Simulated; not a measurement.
# LiCrCl4: one candidate structure, part 2 of 2

Aim: relax LiCrCl4 from this start, RbAlF4 type (P4/mmm, No. 123), and see where it ends.

DFT PBE, scalar-relativistic, plane waves, PAW. The steps go on from the part before.

## (4) The relaxation

Contents of input.yaml:

```yaml
crystal:
  lattice:
    - [4.6535222317, 0.0, 0.0]
    - [0.0, 4.6535222317, 0.0]
    - [0.0, 0.0, 7.7789553825]
  atoms:
    - { symbol: Li, position: [0.5, 0.5, 0.5] }
    - { symbol: Cr, position: [0.0, 0.0, 0.0], spin: 2.84 }
    - { symbol: Cl, position: [0.5, 0.0, 0.0] }
    - { symbol: Cl, position: [0.0, 0.5, 0.0] }
    - { symbol: Cl, position: [0.0, 0.0, 0.3016232528] }
    - { symbol: Cl, position: [0.0, 0.0, 0.6983767472] }
basis:
  ecutwfc: 420
kpoints:
  mp_grid: { grid: [8, 8, 6] }
hamiltonian:
  xc: pbe
scf:
  occupations: { method: gaussian, width: 0.1 }
output:
  forces: true
  stress: true
  eigenvalues: true
  populations: true
magnetization:
  spin_polarized: true
relax:
  adjacent_minimum: "off"
  f_tol: 0.01
  max_steps: 80
  cell: { stress_tol: 0.05 }
```

The run is started by

```sh
dft run input.yaml --threads 1 --pin off --max-ram 2560MiB --backend cpu --events-out ev --progress --plain --runs-dir out
```

Output:

```text
Warning: RAYON_NUM_THREADS=1 ignored (pool sized by the plan → 1); use --threads N
Engine: dft, aarch64-unknown-linux-gnu
Pseudopotentials: kind: paw
Pseudopotential: Li, paw, valence charge 3, recommended cutoff 420 eV (normal), Li.paw
Pseudopotential: Cr, paw, valence charge 14, recommended cutoff 420 eV (normal), Cr.paw
Pseudopotential: Cl, paw, valence charge 7, recommended cutoff 420 eV (normal), Cl.paw
Functional definition: PBE
  parameter kappa = 0.804
  parameter beta = 0.06672455060314922
  exchange = pbe_x(kappa = kappa, mu = beta*pi^2/3)
  correlation = pbe_c(beta = beta)
Crystal: 6 atoms, lattice volume = 168.455 Å³
Basis set: ecut = 420 eV, 3257 PW (Γ), exchange–correlation on 64×64×108 points (8 copies of the dense FFT grid, shifted against one another)
Bands: 30, of which v1, the nominal top of the filled ones, is band 23 counted from 1 (22 counted from 0)
Symmetry: 16 space group operations
Space group: P4/mmm (ITA 123), of the structure as read, at distance tolerance 5.5e-5 Å
Magnetic group: BNS 123.339 (UNI 999), of the structure as read, at distance tolerance 5.5e-5 Å
k-points: 60 of 384
Non-local potential: Li, projectors of the file, l = 0: 3, l = 1: 2, l = 2: 1
Non-local potential: Cr, projectors of the file, l = 0: 3, l = 1: 2, l = 2: 3, l = 3: 1
Non-local potential: Cl, projectors of the file, l = 0: 2, l = 1: 2, l = 2: 2
PAW form: soft (Blöchl's): semilocal exchange-correlation on the pseudo side does not see the compensation charge
PAW one-centre angular grid: Li, 110 points (default); XC on 64 Gauss nodes
PAW one-centre angular grid: Cr, 590 points (default); XC on 64 Gauss nodes
PAW one-centre angular grid: Cl, 110 points (default); XC on 64 Gauss nodes
Starting moments: Σ|m| = 2.84 μB on 1 of 6 sites
Initial wavefunctions: pseudopotential atomic-orbital guess
Functional: x = pbe(κ = 0.804, μ = 0.2195149727645171), c = pbe(β = 0.06672455060314922)
SCF iter   1: F=—  HF=-7907.674960 eV  |F-HF|=—  |Δ(HF+E_count)|=         —  Δρ=5.30e-2 (↑5.30e-2 ↓1.92e-2)  dr2=1.26e1  dr2_m=6.35e-1  M=3.119 μB ∫|m|=3.327 μB  β_m=0.30  ethr=3.10e-3  ⟨swp⟩=7.5  Hψ=16988  notcnv=0
Mixer restart at iter 1: flushing history
preconditioner: auto → Kerker (q_TF=auto, 2.190 Å⁻¹)  [metal: Δε(μ)=0.008 eV  Ē_g=8.846 eV  σ=0.100 eV  W_gap=0.05  n_scr=36 (ndim 8)  ℏωp=16.9 eV  f_vac=0.072  D(μ)=5.09/eV (n_scr^D=36)]
spin=Collinear: Kerker preconditioning applied to the charge; magnetization (m = ρ↑ − ρ↓) channel mixes plain (no charge-response kernel on spin).
SCF iter   2: F=—  HF=-7906.401720 eV  |F-HF|=—  |Δ(HF+E_count)|=    1.27e0  Δρ=1.81e-2 (↑1.81e-2 ↓9.37e-3)  dr2=2.09e0  dr2_m=1.55e-1  M=3.000 μB ∫|m|=3.219 μB  β_m=0.35  ethr=3.10e-3  ⟨swp⟩=3.0  Hψ=8217  notcnv=0  defer=237
SCF iter   3: F=—  HF=-7906.169928 eV  |F-HF|=—  |Δ(HF+E_count)|=   2.32e-1  Δρ=9.90e-3 (↑9.90e-3 ↓7.55e-3)  dr2=8.08e-1  dr2_m=5.69e-2  M=3.000 μB ∫|m|=3.228 μB  β_m=0.66  ethr=3.10e-3  ⟨swp⟩=2.0  Hψ=4464  notcnv=0  defer=280
SCF iter   4: F=—  HF=-7906.291175 eV  |F-HF|=—  |Δ(HF+E_count)|=   1.21e-1  Δρ=4.25e-3 (↑4.25e-3 ↓3.69e-3)  dr2=2.05e-1  dr2_m=7.38e-4  M=3.000 μB ∫|m|=3.246 μB  β_m=0.83  ethr=1.80e-3  ⟨swp⟩=2.2  Hψ=5759  notcnv=0  defer=298
SCF iter   5: F=—  HF=-7906.288177 eV  |F-HF|=—  |Δ(HF+E_count)|=         —  Δρ=1.86e-3 (↑1.86e-3 ↓1.18e-3)  dr2=6.35e-2  dr2_m=4.86e-4  M=3.000 μB ∫|m|=3.256 μB  β_m=0.83  ethr=4.55e-4  ⟨swp⟩=2.5  Hψ=6265  notcnv=0  defer=277
Mixer restart at iter 5: flushing history
SCF iter   6: F=—  HF=-7906.290478 eV  |F-HF|=—  |Δ(HF+E_count)|=   2.30e-3  Δρ=1.09e-3 (↑1.09e-3 ↓8.23e-4)  dr2=3.81e-2  dr2_m=1.05e-4  M=3.000 μB ∫|m|=3.252 μB  β_m=0.92  ethr=1.41e-4  ⟨swp⟩=2.0  Hψ=4669  notcnv=0  defer=277
SCF iter   7: F=—  HF=-7906.291326 eV  |F-HF|=—  |Δ(HF+E_count)|=   8.47e-4  Δρ=1.69e-3 (↑1.69e-3 ↓8.16e-4)  dr2=2.98e-2  dr2_m=4.09e-4  M=3.000 μB ∫|m|=3.258 μB  β_m=0.33  ethr=8.48e-5  ⟨swp⟩=2.0  Hψ=6491  notcnv=0  defer=277
SCF iter   8: F=—  HF=-7906.288765 eV  |F-HF|=—  |Δ(HF+E_count)|=   2.56e-3  Δρ=4.28e-4 (↑4.28e-4 ↓4.01e-4)  dr2=1.16e-2  dr2_m=6.55e-6  M=3.000 μB ∫|m|=3.254 μB  β_m=0.75  ethr=6.62e-5  ⟨swp⟩=2.0  Hψ=4609  notcnv=0  defer=278
SCF iter   9: F=—  HF=-7906.287280 eV  |F-HF|=—  |Δ(HF+E_count)|=   1.49e-3  Δρ=1.59e-4 (↑1.38e-4 ↓1.59e-4)  dr2=4.57e-4  dr2_m=4.83e-6  M=3.000 μB ∫|m|=3.251 μB  β_m=0.88  ethr=2.57e-5  ⟨swp⟩=2.0  Hψ=5605  notcnv=0  defer=278
SCF iter  10: F=—  HF=-7906.287250 eV  |F-HF|=—  |Δ(HF+E_count)|=   2.92e-5  Δρ=1.40e-4 (↑1.40e-4 ↓9.47e-5)  dr2=1.80e-4  dr2_m=1.22e-6  M=3.000 μB ∫|m|=3.252 μB  β_m=0.94  ethr=1.01e-6  ⟨swp⟩=2.2  Hψ=4990  notcnv=0  defer=278
SCF iter  11: F=—  HF=-7906.287293 eV  |F-HF|=—  |Δ(HF+E_count)|=   4.26e-5  Δρ=4.08e-5 (↑4.08e-5 ↓4.08e-5)  dr2=3.89e-5  dr2_m=3.35e-8  M=3.000 μB ∫|m|=3.252 μB  β_m=0.97  ethr=4.00e-7  ⟨swp⟩=2.3  Hψ=5111  notcnv=0  defer=278
SCF iter  12: F=—  HF=-7906.287998 eV  |F-HF|=—  |Δ(HF+E_count)|=   7.05e-4  Δρ=1.78e-5 (↑1.78e-5 ↓1.39e-5)  dr2=2.31e-6  dr2_m=3.82e-8  M=3.000 μB ∫|m|=3.251 μB  β_m=0.98  ethr=8.65e-8  ⟨swp⟩=2.0  Hψ=6002  notcnv=0  defer=281
SCF iter  13: F=—  HF=-7906.288001 eV  |F-HF|=—  |Δ(HF+E_count)|=   2.81e-6  Δρ=5.51e-6 (↑5.51e-6 ↓4.96e-6)  dr2=4.31e-7  dr2_m=1.48e-9  M=3.000 μB ∫|m|=3.251 μB  β_m=0.99  ethr=5.13e-9  ⟨swp⟩=2.0  Hψ=5102  notcnv=0  defer=282
SCF iter  14: F=-7906.288001 eV  HF=-7906.288001 eV  |F-HF|=3.43e-8  |Δ(HF+E_count)|=   6.11e-7  Δρ=3.94e-6 (↑3.94e-6 ↓2.76e-6)  dr2=8.03e-8  dr2_m=1.64e-9  M=3.000 μB ∫|m|=3.251 μB  ethr=2.22e-10  ⟨swp⟩=9.3  Hψ=16756  notcnv=0
SCF 1 converged in 14 iterations: F = -7906.288001 eV  dr2 = 8.03e-8
relax step   1: F+E_penalty+E_count = -7906.28800148 eV  Δ(F+E_penalty+E_count) = +0.000e0 eV  max|allowed force component| = 1.114e-2 eV/Å  Δτ_max = 0.0000 Å  P = +0.125 GPa  Ω = 168.455 Å³  (14 SCF iters, dr2 threshold 1.00e-7 eV, accepted)
[... 16 lines left out ...]
relax step   2: F+E_penalty+E_count = -7906.28825396 eV  Δ(F+E_penalty+E_count) = -2.525e-4 eV  max|allowed force component| = 6.569e-3 eV/Å  Δτ_max = 0.0044 Å  P = +0.049 GPa  Ω = 169.056 Å³  energy of the carried Pulay correction = -3.657e-5 eV  (7 SCF iters, dr2 threshold 6.47e-8 eV, accepted)
[... 13 lines left out ...]
relax step   3: F+E_penalty+E_count = -7906.28831091 eV  Δ(F+E_penalty+E_count) = -5.695e-5 eV  max|allowed force component| = 1.675e-2 eV/Å  Δτ_max = 0.0023 Å  P = -0.034 GPa  Ω = 169.369 Å³  energy of the carried Pulay correction = -5.562e-5 eV  (8 SCF iters, dr2 threshold 1.77e-8 eV, accepted)
[... 12 lines left out ...]
relax step   4: F+E_penalty+E_count = -7906.28834691 eV  Δ(F+E_penalty+E_count) = -3.600e-5 eV  max|allowed force component| = 1.032e-3 eV/Å  Δτ_max = 0.0013 Å  P = -0.003 GPa  Ω = 169.291 Å³  energy of the carried Pulay correction = -5.085e-5 eV  (7 SCF iters, dr2 threshold 1.75e-8 eV, accepted)
[... 13 lines left out ...]
relax step   5: F+E_penalty+E_count = -7906.28840031 eV  Δ(F+E_penalty+E_count) = -5.339e-5 eV  max|allowed force component| = 1.043e-3 eV/Å  Δτ_max = 0.0000 Å  P = -0.002 GPa  Ω = 169.291 Å³  stress off target by 7.81e-3 GPa  SCF on the basis re-selected at this cell (its energy is not comparable with the rows above)  (7 SCF iters)
basis re-selected at this cell: Δ(F+E_penalty+E_count) = -5.339e-5 eV, ΔP = +0.000 GPa vs the last step (what re-selecting the basis moved, of the pressure what is left beyond the Pulay correction that the steps carried, after the strain that the cell walked since its last selection, with what the two solves' SCF thresholds leave and, on support functions, any second-order correction that the steps lacked; it is no measure of the basis error at this ecutwfc). This SCF's stress stands 7.81e-3 GPa from its target on what of the cell is left free (relax.cell.stress_tol is 5.00e-2 GPa) and its largest allowed force component is 1.04e-3 eV/Å (relax.f_tol is 1.00e-2 eV/Å): within both
SCF converged after 7 iterations
an eigenvalue changed by more than its tolerance at an iteration that met the thresholds in force, so the SCF went on 1 time: the last check found none over its tolerance
Magnetization: 3.0000 μB (24.0000 up, 21.0000 down)
Absolute magnetization: 3.2508 μB (∫|ρ↑−ρ↓|, with the PAW one-centre terms)
Spin contamination: 0.0353 ħ² per cell (⟨S²⟩ above its minimum at these occupations)
Per-site moments (μB) at R_I (Å): [(0.004469441474236019, 1.5024845373808116), (2.5861806528726947, 0.961671220046688), (0.019387280352346256, 0.961671220046688), (0.019387280352346672, 0.961671220046688), (-0.003808898377315086, 0.967438795222441), (-0.0038088983773156256, 0.9674387952224417)]
Free energy (F): -7906.288400 eV
Harris-Foulkes:  -7906.288400 eV  (|F-HF|=1.36e-11)
Internal energy: -7906.283034 eV  (E = F + TS)
E sigma→0 (E₀):  -7906.285717 eV
Entropy (-TS):   -0.005366 eV (-0.894 meV/atom)
Fermi energy:    1.668594 eV
--- Per-component energies (eV) ---
  E_band       = -597.253613
  E_kinetic    = 1003.633821
  E_local      = -4912.529674  (includes V_loc(G=0)·N_el)
  E_nonlocal   = 161.597445
  E_hartree    = 2033.202649
  E_xc         = -575.989651
  E_vxc        = -676.074402  (∫ρ·V_xc dr)
  E_paw        = -3854.391642  (= ΣΔE_a)
  E_vpaw       = -240.286907  (= ΣTr[D̂ρ^β])
  E_aug_tail   = 0.000751  (compensation charges beyond the density's cutoff)
  E_ewald      = -1761.806733
  E_smearing   = -0.005366  (= −TS)
  E_closure    = 0.000000  (closes the sum)
  Σ components = -7906.288400   (vs F -7906.288400, Δ=0.00e0)
--- Forces (eV/Å), atoms counted from 1 ---
  atom   1  Li     0.00000000     0.00000000     0.00000000
  atom   2  Cr     0.00000000    -0.00000000     0.00000000
  atom   3  Cl     0.00000000     0.00000000     0.00000000
  atom   4  Cl     0.00000000     0.00000000     0.00000000
  atom   5  Cl     0.00000000     0.00000000    -0.00104285
  atom   6  Cl     0.00000000     0.00000000     0.00104285
  max |Σ_I F_I| component: 1.06e-29 eV/Å
--- Stress (GPa, compression-positive) ---
        0.000182       0.000000       0.000000
        0.000000       0.000182       0.000000
        0.000000       0.000000      -0.007813
  P = ⅓ Tr σ = -0.0025 GPa (-0.025 kbar)
--- Band table (eV; the first three rows and the last of 120) ---
  k-point 0 ↑: bands = ["-71.1341", "-46.3796", "-42.5217", "-42.5217", "-42.3680", "-13.4591", "-12.5070", "-12.1944", "-11.9621", "-2.5577", "-2.5577", "-2.4204", "-1.5131", "-0.7319", "-0.7319", "-0.1024", "0.0019", "0.0019", "0.1320", "0.2701", "0.2701", "0.7790", "1.3128", "1.3128", "1.4851", "2.4169", "4.6283", "7.1967", "7.6117", "8.9592"]
[... 3 lines left out ...]
--- Relaxed structure (4 steps of the walk, 4 accepted, 1 SCFs on fresh bases) ---
  F+E_penalty+E_count = -7906.28840031 eV   max|allowed force component| = 1.043e-3 eV/Å   (the final SCF, on the basis selected at the relaxed cell)
  cell:  # Å, volume = 169.2907 Å³
    - [4.662648339620306, -7.099679009182806e-35, 0.0]
    - [-7.099679009182806e-35, 4.662648339620306, 0.0]
    - [0.0, 0.0, 7.786956326644763]
  atoms:
    - { symbol: Li, position: [0.49999999999999994, 0.49999999999999994, 0.49999999999999994] }
    - { symbol: Cr, position: [1.9197839016202e-37, 5.611999870306428e-36, 0.0] }
    - { symbol: Cl, position: [0.49999999999999994, -4.734624946846668e-36, 0.0] }
    - { symbol: Cl, position: [3.01001907522452e-35, 0.49999999999999994, 0.0] }
    - { symbol: Cl, position: [-1.8399613078159954e-35, 3.300681094013683e-36, 0.3011839378386194] }
    - { symbol: Cl, position: [-1.5833165125467683e-35, 2.664121168739615e-36, 0.6988160621613804] }
--- Löwdin populations: 6 sites ---
  site symbol       q [e]    m [muB]
     0     Li      2.1830     0.0121
     1     Cr     13.0292     2.8055
     2     Cl      7.3145     0.0507
     3     Cl      7.3145     0.0507
     4     Cl      7.4709     0.0083
     5     Cl      7.4709     0.0083
  spilling = 0.004820 (of n_electrons = 45.000000)
```

Run time: 2.9 min. Hardware: 1 thread of Arm Neoverse V2, shared host; peak memory 0.73 GiB.

The steps of the relaxation:

```csv
step,energy from step 1 (eV/cell),largest force component (eV/Å),pressure (GPa),volume (Å³)
1,0.0000,0.0111,0.13,168.46
2,-0.0003,0.0066,0.05,169.06
3,-0.0003,0.0167,-0.03,169.37
4,-0.0003,0.0010,0.00,169.29
5,-0.0004,0.0010,0.00,169.29
```

Step 1 is the start. Step 5 repeats the geometry before it on a plane-wave basis chosen anew for that cell, so its energy need not be comparable with the rows above.

|  | before | after | change |
| --- | --- | --- | --- |
| a (Å) | 4.654 | 4.663 | +0.2 % |
| b (Å) | 4.654 | 4.663 | +0.2 % |
| c (Å) | 7.779 | 7.787 | +0.1 % |
| volume (Å³/atom) | 28.08 | 28.22 | +0.5 % |
| shortest distance (Å) | 2.327 | 2.331 | +0.2 % |
| space group (0.01 Å) | P4/mmm | P4/mmm | same |

The run keeps the 16 symmetry operations of the start, so it could not have lowered the symmetry.

Site by site:

```
atom  moment in the atom's sphere (μB)  Löwdin electrons
 Li1                              0.00              2.18
 Cr2                              2.59             13.03
 Cl3                              0.02              7.31
 Cl4                              0.02              7.31
 Cl5                              0.00              7.47
 Cl6                              0.00              7.47
```

The Löwdin counts miss 0.22 of the 45 electrons, which the atomic orbitals do not span, so they are no charges.

## (5) Results

What follows sums up all 2 parts. Changes of volume or cell count from the first structure of part 1.

Formation energies count from the elements, computed with the same settings in runs not shown here.

```
                          quantity                                                                      value
                              cell  a = 4.663 Å, b = 4.663 Å, c = 7.787 Å, α = 90.00°, β = 90.00°, γ = 90.00°
                       space group                                                           P4/mmm (No. 123)
                            volume                                                              28.22 Å³/atom
                   gap on the mesh                                                               none (metal)
formation energy from the elements                                                             -1.012 eV/atom
                    largest moment                                                                    2.59 μB
```

The space group stayed P4/mmm, and from the first guess the volume went from 19.58 to 28.22 Å³/atom. With -1.01 eV/atom it lies under the elements, which doesn't yet make it stable against other compounds of them.
